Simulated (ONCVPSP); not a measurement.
# Pseudopotential generation for Ra: ONCV, PBEsol

Do these settings give a usable potential? It is generated, then checked for transferability, scattering, ghosts and hardness.

Method: ONCVPSP 4.0.1.1 (patched build), PBEsol, scalar-relativistic.

**1. Starting point**

Typed settings, in words:

```json
{"element": "radium (Ra, Z = 88)", "type": "optimised norm-conserving Vanderbilt (ONCV)", "frozen core": "[Xe] 4f14 5d10", "valence charge": "10", "reference configuration": "6s2 6p6 7s2", "partial waves": "6s+7s: rc 2.50 bohr, ncon 4, nbas 7, qcut 4.9 1/bohr, 2 projectors; 6p: rc 2.30 bohr, ncon 4, nbas 8, qcut 3.6 1/bohr, 2 projectors, debl 2.9 Ha; d scattering state at 0.04 Ha: rc 2.00 bohr, ncon 4, nbas 7, qcut 4.9 1/bohr, 2 projectors, debl 0.8 Ha", "local potential": "polynomial inside 1.95 bohr (lpopt 5, dvloc0 6 Ha)", "core correction": "not asked for"}
```

The nodes and maxima of the atom's own shells, from an earlier all-electron run, set the scale for the radii.

All-electron outer shells of the reference configuration (PBEsol, scalar-relativistic, ld1.x):

| shell | level (eV) | outermost node (bohr) | outermost maximum (bohr) |
| --- | --- | --- | --- |
| 6s | -35.03 | 0.86 | 1.51 |
| 6p | -16.60 | 0.98 | 1.84 |
| 7s | -3.31 | 2.00 | 4.10 |
| 6d | -1.33 | 1.22 | 3.03 |
| 7p | -0.99 | 2.56 | 5.67 |

**2. Generation**

Ra.dat reads:

```
# ATOM AND REFERENCE CONFIGURATION
# atsym  z   nc   nv     iexc    psfile
  Ra 88.00   13    3  -116133      upf
#
#   n    l    f
    1    0    2.00
    2    0    2.00
    2    1    6.00
    3    0    2.00
    3    1    6.00
    3    2   10.00
    4    0    2.00
    4    1    6.00
    4    2   10.00
    4    3   14.00
    5    0    2.00
    5    1    6.00
    5    2   10.00
    6    0    2.00
    6    1    6.00
    7    0    2.00
#
# PSEUDOPOTENTIAL AND OPTIMIZATION
# lmax
    2
#
#   l,   rc,      ep,       ncon, nbas, qcut
    0    2.50    0.00    4    7    4.90
    1    2.30    0.00    4    8    3.60
    2    2.00    0.04    4    7    4.90
#
# LOCAL POTENTIAL
# lloc, lpopt,  rc(5),   dvloc0
    4    5    1.95    6.00
#
# VANDERBILT-KLEINMAN-BYLANDER PROJECTORs
# l, nproj, debl
    0    2    1.20
    1    2    2.90
    2    2    0.80
#
# MODEL CORE CHARGE
# icmod, fcfact, rcfact
    0    0.00    0.00
#
# LOG DERIVATIVE ANALYSIS
# epsh1, epsh2, depsh
   -3.00    5.00    0.02
#
# OUTPUT GRID
# rlmax, drl
    6.00    0.01
#
# TEST CONFIGURATIONS
# ncnf
    4
# nvcnf
#   n    l    f
    3
    6    0    2.00
    6    1    6.00
    7    0    1.00
#
    3
    6    0    2.00
    6    1    6.00
    7    0    0.00
#
    3
    6    0    2.00
    6    1    6.00
    7    0    1.50
#
    3
    6    0    2.00
    6    1    5.00
    7    0    2.00
#
```

The run is started by

```
$ oncvpsp.x < Ra.dat > Ra.out
```

What the program wrote to Ra.out (without the consistency checks and plot data):

```text
ONCVPSP  (Optimized Norm-Conservinng Vanderbilt PSeudopotential)
scalar-relativistic version 4.0.1.1, modified

#   n    l    f        energy (Ha)
    1    0    2.00    -3.8296383E+03
    2    0    2.00    -7.0380693E+02
    2    1    6.00    -5.9279387E+02
    3    0    2.00    -1.7457528E+02
    3    1    6.00    -1.4340607E+02
    3    2   10.00    -1.1456710E+02
    4    0    2.00    -4.2815904E+01
    4    1    6.00    -3.2622048E+01
    4    2   10.00    -2.1759299E+01
    4    3   14.00    -1.0015596E+01
    5    0    2.00    -8.9094681E+00
    5    1    6.00    -5.8637761E+00
    5    2   10.00    -2.5423962E+00
    6    0    2.00    -1.2872864E+00
    6    1    6.00    -6.1018337E-01
    7    0    2.00    -1.2153654E-01

Reference configufation results
  iterations    23
  all-electron total energy (Ha)   -2.49680049D+04

Begin loop to  construct optimized pseudo wave functions
and semi-local pseudopoentials for all angular momenta

Calculating optimized projector #   1

 for l=   0

    Fraction of norm inside rc  0.926954
    Optimizing pswf for qcut=   4.90 a_B^-1,  ecut=  12.02 Ha
    Residual kinetic energy error=  2.85D-06 Ha

    Energy error per electron        Cutoff
         Ha          eV             Ha
         0.01000     0.27211        6.37
         0.00100     0.02721        8.43
         0.00010     0.00272       10.05
         0.00001     0.00027       11.51

Calculating optimized projector #   2

 for l=   0

    Fraction of norm inside rc  0.055650
    Optimizing pswf for qcut=   4.90 a_B^-1,  ecut=  12.02 Ha
    Residual kinetic energy error=  3.00D-06 Ha

    Energy error per electron        Cutoff
         Ha          eV             Ha
         0.01000     0.27211        4.82
         0.00100     0.02721        7.66
         0.00010     0.00272        9.63
         0.00001     0.00027       11.32

   Wellstate for l =  1  n =  8
     eigenvalue =   2.2898
     asymptotic potential =   2.7898
     half-point radius =  3.7542

Calculating optimized projector #   1

 for l=   1

    Fraction of norm inside rc  0.662959
    Optimizing pswf for qcut=   3.59 a_B^-1,  ecut=   6.45 Ha
    Residual kinetic energy error=  2.15D-03 Ha

    Energy error per electron        Cutoff
         Ha          eV             Ha
         0.01000     0.27211        2.86
         0.00100     0.02721       11.49
         0.00010     0.00272       35.98
         0.00001     0.00027       43.06

Calculating optimized projector #   2

 for l=   1

    Fraction of norm inside rc  0.152066
    Optimizing pswf for qcut=   3.59 a_B^-1,  ecut=   6.45 Ha
    Residual kinetic energy error=  2.96D-02 Ha

    Energy error per electron        Cutoff
         Ha          eV             Ha
         0.01000     0.27211        7.90
         0.00100     0.02721       28.26
         0.00010     0.00272       47.85
         0.00001     0.00027       53.62

   Wellstate for l =  2  n =  6
     eigenvalue =   0.0400
     asymptotic potential =   0.5400
     half-point radius =  4.7926

   Wellstate for l =  2  n =  7
     eigenvalue =   0.8400
     asymptotic potential =   1.3400
     half-point radius =  4.6925

Calculating optimized projector #   1

 for l=   2

    Fraction of norm inside rc  0.143285
    Optimizing pswf for qcut=   4.90 a_B^-1,  ecut=  12.00 Ha
    Residual kinetic energy error=  2.99D-03 Ha

    Energy error per electron        Cutoff
         Ha          eV             Ha
         0.01000     0.27211        3.99
         0.00100     0.02721       31.31
         0.00010     0.00272       43.31
         0.00001     0.00027       60.51

Calculating optimized projector #   2

 for l=   2

    Fraction of norm inside rc  0.142994
    Optimizing pswf for qcut=   4.90 a_B^-1,  ecut=  12.00 Ha
    Residual kinetic energy error=  6.07D-03 Ha

    Energy error per electron        Cutoff
         Ha          eV             Ha
         0.01000     0.27211        8.32
         0.00100     0.02721       46.85
         0.00010     0.00272       59.08
         0.00001     0.00027       78.57

Construct Vanderbilt / Kleinmman-Bylander projectors

B matrix Hermiticity error, ll=   0
   1   2    8.3147E-05

  Orthonormal projector coefficients  3.5679E+00 -1.2606E+00

B matrix Hermiticity error, ll=   1
   1   2   -2.9698E-04

  Orthonormal projector coefficients  2.3086E+00 -7.6237E-01

B matrix Hermiticity error, ll=   2
   1   2    4.8905E-05

  Orthonormal projector coefficients -1.3481E+01  2.4872E+00

Pseudoatom total energy  -24.182610

Diagnostic tests using Vanderbilt-Kleinman-Bylander pseudopotentials
  1 or more projectors used as specified by nproj input data

   l    rcore       rmatch      e in        delta e   norm test  slope test

   0   2.5113049   2.5875535  -1.2872864   0.0000004   1.0001180   1.0001161
   0   2.5113049   2.5875535  -0.1215365   0.0000011   1.0000231   1.0000196

   1   2.3095518   2.3796748  -0.6101834  -0.0000024   1.0000637   1.0000738
   1   2.3095518   2.3796748   2.2898166   0.0000476   1.0001900   1.0001900

   2   2.0006733   2.0614180   0.0400000   0.0000139   1.0002647   1.0002647
run_diag: lschvkbbe ERROR   2   3   2  60  8.40000002E-01  7.06000001E-01
   2   2.0006733   2.0614180   0.8400000  -0.1340000   1.0169581   2.1198794

 Testing for bound ghosts
   n   l    E NL Schr. Eq   E Basis Diag.   E Cutoff

   1   0       -1.287286       -1.287259     30.16
   2   0       -0.121535       -0.097775     30.16

   2   1       -0.610186       -0.610084     56.71

       2                       -1.482030     63.73  WARNING - GHOST(-)
   3   2       -0.048759       -0.000932     63.73

 Testing for highly-localized positive-energy ghosts
       l    <radius>/rc     E Basis Diag.   E Cutoff

Test configuration 0

   n   l     f        eae           eps        diff
   1   0  2.0000-3829.63832766
   2   0  2.0000 -703.80693173
   2   1  6.0000 -592.79386708
   3   0  2.0000 -174.57527647
   3   1  6.0000 -143.40607156
   3   2 10.0000 -114.56710273
   4   0  2.0000  -42.81590364
   4   1  6.0000  -32.62204833
   4   2 10.0000  -21.75929865
   4   3 14.0000  -10.01559593
   5   0  2.0000   -8.90946811
   5   1  6.0000   -5.86377610
   5   2 10.0000   -2.54239624
   6   0  2.0000   -1.28728637   -1.28728599    3.75D-07
   6   1  6.0000   -0.61018337   -0.61018578   -2.41D-06
   7   0  2.0000   -0.12153654   -0.12153547    1.07D-06

    Total energies and differences
      AE_ref= -2.49680049D+04  AE_tst= -2.49680049D+04  dif=  0.00D+00
      PS_ref= -2.41826099D+01  PS_tst= -2.41826099D+01  dif= -3.55D-15
      PSP excitation error=  3.55D-15

Test configuration 1

   n   l     f        eae           eps        diff
   1   0  2.0000-3829.85007194
   2   0  2.0000 -704.01852902
   2   1  6.0000 -593.00545359
   3   0  2.0000 -174.78683869
   3   1  6.0000 -143.61762968
   3   2 10.0000 -114.77866416
   4   0  2.0000  -43.02738017
   4   1  6.0000  -32.83350581
   4   2 10.0000  -21.97074013
   4   3 14.0000  -10.22703008
   5   0  2.0000   -9.12058359
   5   1  6.0000   -6.07474927
   5   2 10.0000   -2.75305833
   6   0  2.0000   -1.49670814   -1.49678969   -8.15D-05
   6   1  6.0000   -0.81724467   -0.81723522    9.45D-06
   7   0  1.0000   -0.28346222   -0.28346341   -1.19D-06

    Total energies and differences
      AE_ref= -2.49680049D+04  AE_tst= -2.49678038D+04  dif=  2.01D-01
      PS_ref= -2.41826099D+01  PS_tst= -2.39814989D+01  dif=  2.01D-01
      PSP excitation error= -3.43D-05

Test configuration 2

   n   l     f        eae           eps        diff
   1   0  2.0000-3830.09736643
   2   0  2.0000 -704.26553919
   2   1  6.0000 -593.25244253
   3   0  2.0000 -175.03377778
   3   1  6.0000 -143.86456071
   3   2 10.0000 -115.02560219
   4   0  2.0000  -43.27414921
   4   1  6.0000  -33.08023747
   4   2 10.0000  -22.21744063
   4   3 14.0000  -10.47371640
   5   0  2.0000   -9.36664845
   5   1  6.0000   -6.32053996
   5   2 10.0000   -2.99826134
   6   0  2.0000   -1.73924510   -1.73946583   -2.21D-04
   6   1  6.0000   -1.05471438   -1.05466280    5.16D-05

    Total energies and differences
      AE_ref= -2.49680049D+04  AE_tst= -2.49674336D+04  dif=  5.71D-01
      PS_ref= -2.41826099D+01  PS_tst= -2.36111841D+01  dif=  5.71D-01
      PSP excitation error= -8.23D-05

Test configuration 3

   n   l     f        eae           eps        diff
   1   0  2.0000-3829.73922601
   2   0  2.0000 -703.90777366
   2   1  6.0000 -592.89470460
   3   0  2.0000 -174.67610591
   3   1  6.0000 -143.50689939
   3   2 10.0000 -114.66793179
   4   0  2.0000  -42.91670050
   4   1  6.0000  -32.72283783
   4   2 10.0000  -21.86008196
   4   3 14.0000  -10.11637645
   5   0  2.0000   -9.01012566
   5   1  6.0000   -5.96437824
   5   2 10.0000   -2.64287662
   6   0  2.0000   -1.38729370   -1.38732484   -3.11D-05
   6   1  6.0000   -0.70926930   -0.70926615    3.15D-06
   7   0  1.5000   -0.20042226   -0.20042302   -7.63D-07

    Total energies and differences
      AE_ref= -2.49680049D+04  AE_tst= -2.49679246D+04  dif=  8.03D-02
      PS_ref= -2.41826099D+01  PS_tst= -2.41023348D+01  dif=  8.03D-02
      PSP excitation error= -1.29D-05

Test configuration 4

   n   l     f        eae           eps        diff
   1   0  2.0000-3830.01856582
   2   0  2.0000 -704.18484982
   2   1  6.0000 -593.17198818
   3   0  2.0000 -174.95186685
   3   1  6.0000 -143.78266439
   3   2 10.0000 -114.94370558
   4   0  2.0000  -43.19138859
   4   1  6.0000  -32.99739298
   4   2 10.0000  -22.13450286
   4   3 14.0000  -10.39068615
   5   0  2.0000   -9.28160698
   5   1  6.0000   -6.23496992
   5   2 10.0000   -2.91079013
   6   0  2.0000   -1.63017868   -1.63118009   -1.00D-03
   6   1  5.0000   -0.92939406   -0.93021305   -8.19D-04
   7   0  2.0000   -0.33273383   -0.33273051    3.33D-06

    Total energies and differences
      AE_ref= -2.49680049D+04  AE_tst= -2.49672392D+04  dif=  7.66D-01
      PS_ref= -2.41826099D+01  PS_tst= -2.34159774D+01  dif=  7.67D-01
      PSP excitation error= -9.35D-04
```

Run time: 6.1 s. Hardware: 1 thread of Neoverse-N1, shared host.

Partial waves on a coarse radial grid (AE all-electron, PS pseudo):

| r (bohr) | 6s AE | 6s PS | 6p AE | 6p PS |
| --- | --- | --- | --- | --- |
| 0.125 | -0.2348 | 0.0374 | -0.1879 | 0.0081 |
| 0.250 | 0.3292 | 0.0825 | 0.2431 | 0.0314 |
| 0.375 | 0.0495 | 0.1413 | 0.1307 | 0.0675 |
| 0.500 | -0.4040 | 0.2169 | -0.2273 | 0.1150 |
| 0.625 | -0.4966 | 0.3091 | -0.4115 | 0.1737 |
| 0.750 | -0.2847 | 0.4138 | -0.3716 | 0.2435 |
| 0.875 | 0.0498 | 0.5242 | -0.1914 | 0.3221 |
| 1.000 | 0.3765 | 0.6316 | 0.0414 | 0.4047 |
| 1.125 | 0.6337 | 0.7270 | 0.2690 | 0.4855 |
| 1.250 | 0.8056 | 0.8026 | 0.4621 | 0.5605 |
| 1.375 | 0.8994 | 0.8527 | 0.6103 | 0.6284 |
| 1.500 | 0.9308 | 0.8747 | 0.7138 | 0.6892 |
| 1.625 | 0.9163 | 0.8689 | 0.7771 | 0.7408 |
| 1.750 | 0.8711 | 0.8383 | 0.8073 | 0.7783 |
| 1.875 | 0.8068 | 0.7880 | 0.8112 | 0.7956 |
| 2.000 | 0.7327 | 0.7238 | 0.7954 | 0.7901 |
| 2.125 | 0.6551 | 0.6519 | 0.7653 | 0.7645 |
| 2.250 | 0.5785 | 0.5777 | 0.7255 | 0.7255 |
| 2.375 | 0.5057 | 0.5056 | 0.6798 | 0.6798 |
| 2.500 | 0.4385 | 0.4385 | 0.6309 | 0.6308 |
| 2.625 | 0.3776 | 0.3776 | 0.5809 | 0.5809 |
| 2.750 | 0.3233 | 0.3233 | 0.5314 | 0.5314 |
| 2.875 | 0.2755 | 0.2754 | 0.4836 | 0.4835 |
| 3.000 | 0.2338 | 0.2337 | 0.4381 | 0.4380 |
| 3.125 | 0.1977 | 0.1977 | 0.3953 | 0.3953 |
| 3.250 | 0.1667 | 0.1667 | 0.3557 | 0.3557 |

**3. Transferability, from the output's test configurations**

Excitation and ionisation energies from 6s2 6p6 7s2, with the error of the potential.

| valence configuration | charge | ΔE all-electron (eV) | error AE − PS (meV) |
| --- | --- | --- | --- |
| 6s2 6p6 7s1 | +1 | 5.472 | -0.9 |
| 6s2 6p6 7s0 | +2 | 15.547 | -2.2 |
| 6s2 6p6 7s1.5 | +0.5 | 2.184 | -0.4 |
| 6s2 6p5 7s2 | +1 | 20.836 | -25 |

**4. Scattering by logarithmic derivatives**

Taken from the files of the generation run. The phase is arctan(r·R′/R) of the radial function R, unwrapped, with energies in Ha. A pole is an energy at which the radial function vanishes at the test radius. The pseudo phase is shifted by a multiple of π to meet the all-electron one at the reference energy. Levels narrower than the energy grid can be missing from the poles. The last column is the largest difference on the grid between −0.5 and +0.5 Ha.

| channel | radius (bohr) | reference (Ha) | poles AE | poles PS | window around the reference with phases within 0.05 rad (Ha) | largest difference near zero (rad) |
| --- | --- | --- | --- | --- | --- | --- |
| s | 2.54 | -0.12 | -1.02, 3.32 | -1.02, 3.25 | below 4.7 | 0.000 |
| p | 2.34 | -0.61 | 0.32 | 0.32 | the whole range | 0.001 |
| d | 2.02 | 0.04 | -2.45, 3.39 | -1.45, 3.61 | -1.2 to 4.7 | 0.002 |

Phases (rad) along the scan:

| E (Ha) | d AE | d PS | p AE | p PS |
| --- | --- | --- | --- | --- |
| -2.98 | 1.129 | 1.298 | 1.300 | 1.299 |
| -2.54 | -1.385 | 1.262 | 1.251 | 1.250 |
| -2.10 | -1.771 | 1.201 | 1.167 | 1.165 |
| -1.66 | -1.868 | 0.957 | 0.984 | 0.981 |
| -1.22 | -1.962 | -1.899 | 0.376 | 0.372 |
| -0.78 | -2.102 | -2.090 | -0.911 | -0.911 |
| -0.34 | -2.368 | -2.366 | -1.359 | -1.359 |
| 0.10 | -2.962 | -2.962 | -1.520 | -1.520 |
| 0.54 | -3.782 | -3.782 | -1.614 | -1.615 |
| 0.98 | -4.224 | -4.224 | -1.694 | -1.695 |
| 1.42 | -4.425 | -4.424 | -1.791 | -1.792 |
| 1.86 | -4.534 | -4.532 | -1.957 | -1.958 |
| 2.30 | -4.604 | -4.599 | -2.420 | -2.420 |
| 2.74 | -4.654 | -4.647 | -3.694 | -3.701 |
| 3.18 | -4.695 | -4.683 | -4.288 | -4.297 |
| 3.62 | -4.731 | -4.713 | -4.472 | -4.483 |
| 4.06 | -4.765 | -4.739 | -4.560 | -4.573 |
| 4.50 | -4.802 | -4.762 | -4.613 | -4.630 |
| 4.94 | -4.846 | -4.785 | -4.650 | -4.673 |

**5. Convergence and ghost test**

From the same output: the cutoffs (Ha) at which the residual kinetic energy of the hardest occupied pseudo-wave falls to 1 and 0.1 mHa per electron are 11 Ha and 36 Ha.

The program's own ghost test: GHOST(-) flagged for d at -40.3 eV; no localised positive-energy state flagged.

Cutoff (Ha) at which the first wave of each channel reaches a given error (Ha per electron):

| error | s | p | d |
| --- | --- | --- | --- |
| 1.0e-02 | 6.4 | 2.9 | 4.0 |
| 3.2e-03 | 7.5 | 5.7 | 11.8 |
| 1.0e-03 | 8.4 | 11.5 | 31.3 |
| 3.2e-04 | 9.2 | 30.0 | 39.4 |
| 1.0e-04 | 10.1 | 36.0 | 43.3 |
| 3.2e-05 | 10.8 | 38.8 | 48.5 |
| 1.0e-05 | 11.5 | 43.1 | 60.5 |

**6. What came out**

| quantity | value |
| --- | --- |
| cutoffs for 1 and 0.1 mHa per electron, occupied waves | 11 Ha and 36 Ha |
| bound ghosts | d at -40.33 eV |
| GHOST(+) flags | none at low energy |
| largest test error (AE − PS) | -25 meV, for 6s2 6p5 7s2 |
| largest phase difference near zero energy, channels read | 0.002 rad |

In words: A bound ghost (d) makes it unfit for use: electrons can fall into a state that the atom doesn't have. By total energies transferability is fair: the largest error is 25 meV on 20.8 eV, for 6s2 6p5 7s2. The potential is soft on the atom at that tolerance: the looser tolerance needs 11 Ha. The tighter tolerance needs 36 Ha, and converged work needs a cutoff nearer that. At the looser tolerance the 6p wave is the slowest; 6s needs 8 Ha. That counts occupied waves only; other projectors can need more. Near zero energy the phases of the channels with partial waves agree within 0.002 rad. These are tests on the free atom; a crystal test is still owed.
